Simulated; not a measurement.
# Ge3Sb2Te6: the cost of one run

Computed with an electronic-structure code (DFT PBE, scalar-relativistic, plane waves, PAW, unless a step's input says otherwise).

### Step 1. The structure to begin with

Symmetry: R3m, No. 160, trigonal system. Conventional cell: a = 4.260 Å, b = 4.260 Å, c = 64.931 Å, α = 90.00°, β = 90.00°, γ = 120.00°. Around Ge (site symmetry 3m) lie 6 Te at 2.84 to 3.29 Å. Ge (site symmetry 3m) has 3 Te at 2.84 Å in its first shell of neighbours. Around Sb (site symmetry 3m) lie 6 Te at 3.01 to 3.21 Å. Around Sb (site symmetry 3m) lie 6 Te at 3.02 to 3.18 Å. Te (site symmetry 3m) is surrounded by 6 Sb at 3.18 to 3.21 Å. Te (site symmetry 3m) is surrounded by 3 Sb at 3.01 Å and 3 Ge at 3.29 Å. Around Te (site symmetry 3m) lie 3 Ge at 2.84 Å. Only part of the 11 independent sites is listed.

As a file:

```xyz
44
Lattice="-4.2595 -7.3777 0.0000 4.2595 -7.3777 0.0000 0.0000 -2.4592 21.6436" Properties=species:S:1:pos:R:3 pbc="T T T"
Ge    0.0000  -12.2962    8.1420
Ge   -2.1298   -8.6074    8.1420
Ge    2.1298   -8.6074    8.1420
Ge    0.0000   -4.9185    8.1420
Ge    0.0000   -9.8370    4.3756
Ge   -2.1298   -6.1481    4.3756
Ge    2.1298   -6.1481    4.3756
Ge    0.0000   -2.4592    4.3756
Ge    0.0000  -12.2962   20.0812
Ge   -2.1298   -8.6074   20.0812
Ge    2.1298   -8.6074   20.0812
Ge    0.0000   -4.9185   20.0812
Sb    0.0000   -9.8370   16.1598
Sb   -2.1298   -6.1481   16.1598
Sb    2.1298   -6.1481   16.1598
Sb    0.0000   -2.4592   16.1598
Sb    0.0000  -14.7555   12.0822
Sb   -2.1298  -11.0666   12.0822
Sb    2.1298  -11.0666   12.0822
Sb    0.0000   -7.3777   12.0822
Te    0.0000  -12.2962   14.1036
Te   -2.1298   -8.6074   14.1036
Te    2.1298   -8.6074   14.1036
Te    0.0000   -4.9185   14.1036
Te    0.0000  -14.7555   17.8957
Te   -2.1298  -11.0666   17.8957
Te    2.1298  -11.0666   17.8957
Te    0.0000   -7.3777   17.8957
Te    0.0000  -14.7555    6.7188
Te   -2.1298  -11.0666    6.7188
Te    2.1298  -11.0666    6.7188
Te    0.0000   -7.3777    6.7188
Te    0.0000   -9.8370   21.4934
Te   -2.1298   -6.1481   21.4934
Te    2.1298   -6.1481   21.4934
Te    0.0000   -2.4592   21.4934
Te    0.0000   -9.8370   10.3272
Te   -2.1298   -6.1481   10.3272
Te    2.1298   -6.1481   10.3272
Te    0.0000   -2.4592   10.3272
Te    0.0000  -12.2962    2.9623
Te   -2.1298   -8.6074    2.9623
Te    2.1298   -8.6074    2.9623
Te    0.0000   -4.9185    2.9623
```

The runs take a perfect supercell of 44 atoms; the defect goes to fractional position (0.771, 0.771, 0.376).

### Step 2. The perfect supercell

Contents of input.yaml:

```yaml
crystal:
  lattice:
    - [-4.259536, -7.377732, 0.0]
    - [4.259536, -7.377732, 0.0]
    - [0.0, -2.459244, 21.643568]
  atoms:
    - { symbol: Ge, position: [0.770636, 0.770636, 0.376184] }
    - { symbol: Ge, position: [0.770636, 0.270636, 0.376184] }
    - { symbol: Ge, position: [0.270636, 0.770636, 0.376184] }
    - { symbol: Ge, position: [0.270636, 0.270636, 0.376184] }
    - { symbol: Ge, position: [0.632972, 0.632972, 0.202168] }
    - { symbol: Ge, position: [0.632972, 0.132972, 0.202168] }
    - { symbol: Ge, position: [0.132972, 0.632972, 0.202168] }
    - { symbol: Ge, position: [0.132972, 0.132972, 0.202168] }
    - { symbol: Ge, position: [0.678698, 0.678698, 0.927812] }
    - { symbol: Ge, position: [0.678698, 0.178698, 0.927812] }
    - { symbol: Ge, position: [0.178698, 0.678698, 0.927812] }
    - { symbol: Ge, position: [0.178698, 0.178698, 0.927812] }
    - { symbol: Sb, position: [0.542228, 0.542228, 0.746632] }
    - { symbol: Sb, position: [0.542228, 0.042228, 0.746632] }
    - { symbol: Sb, position: [0.042228, 0.542228, 0.746632] }
    - { symbol: Sb, position: [0.042228, 0.042228, 0.746632] }
    - { symbol: Sb, position: [0.906961, 0.906961, 0.558234] }
    - { symbol: Sb, position: [0.906961, 0.406961, 0.558234] }
    - { symbol: Sb, position: [0.406961, 0.906961, 0.558234] }
    - { symbol: Sb, position: [0.406961, 0.406961, 0.558234] }
    - { symbol: Te, position: [0.724728, 0.724728, 0.651631] }
    - { symbol: Te, position: [0.724728, 0.224728, 0.651631] }
    - { symbol: Te, position: [0.224728, 0.724728, 0.651631] }
    - { symbol: Te, position: [0.224728, 0.224728, 0.651631] }
    - { symbol: Te, position: [0.862194, 0.862194, 0.826836] }
    - { symbol: Te, position: [0.862194, 0.362194, 0.826836] }
    - { symbol: Te, position: [0.362194, 0.862194, 0.826836] }
    - { symbol: Te, position: [0.362194, 0.362194, 0.826836] }
    - { symbol: Te, position: [0.948262, 0.948262, 0.310428] }
    - { symbol: Te, position: [0.948262, 0.448262, 0.310428] }
    - { symbol: Te, position: [0.448262, 0.948262, 0.310428] }
    - { symbol: Te, position: [0.448262, 0.448262, 0.310428] }
    - { symbol: Te, position: [0.501156, 0.501156, 0.993063] }
    - { symbol: Te, position: [0.501156, 0.001156, 0.993063] }
    - { symbol: Te, position: [0.001156, 0.501156, 0.993063] }
    - { symbol: Te, position: [0.001156, 0.001156, 0.993063] }
    - { symbol: Te, position: [0.587142, 0.587142, 0.477147] }
    - { symbol: Te, position: [0.587142, 0.087142, 0.477147] }
    - { symbol: Te, position: [0.087142, 0.587142, 0.477147] }
    - { symbol: Te, position: [0.087142, 0.087142, 0.477147] }
    - { symbol: Te, position: [0.810522, 0.810522, 0.136868] }
    - { symbol: Te, position: [0.810522, 0.310522, 0.136868] }
    - { symbol: Te, position: [0.310522, 0.810522, 0.136868] }
    - { symbol: Te, position: [0.310522, 0.310522, 0.136868] }
basis:
  ecutwfc: 420
  fft_grid_basis: typed
kpoints:
  mp_grid: { grid: [2, 2, 1] }
hamiltonian:
  xc: pbe
  pseudopotentials: { kind: paw }
scf:
  occupations: { method: gaussian, width: 0.05 }
output:
  forces: true
  stress: false
  eigenvalues: true
  bader: false
  write_density: true
  volumetric_format: npy
```

Command:

```bash
$ dft run input.yaml --threads 8 --pin off --max-ram 16384MiB --backend cpu --events-out ev --progress --plain --runs-dir out
```

Q: Estimate wall time and peak memory on 8 threads of Intel Xeon 6975P-C (Granite Rapids), shared host.

About 8.4 s, with a peak of 7 GiB.
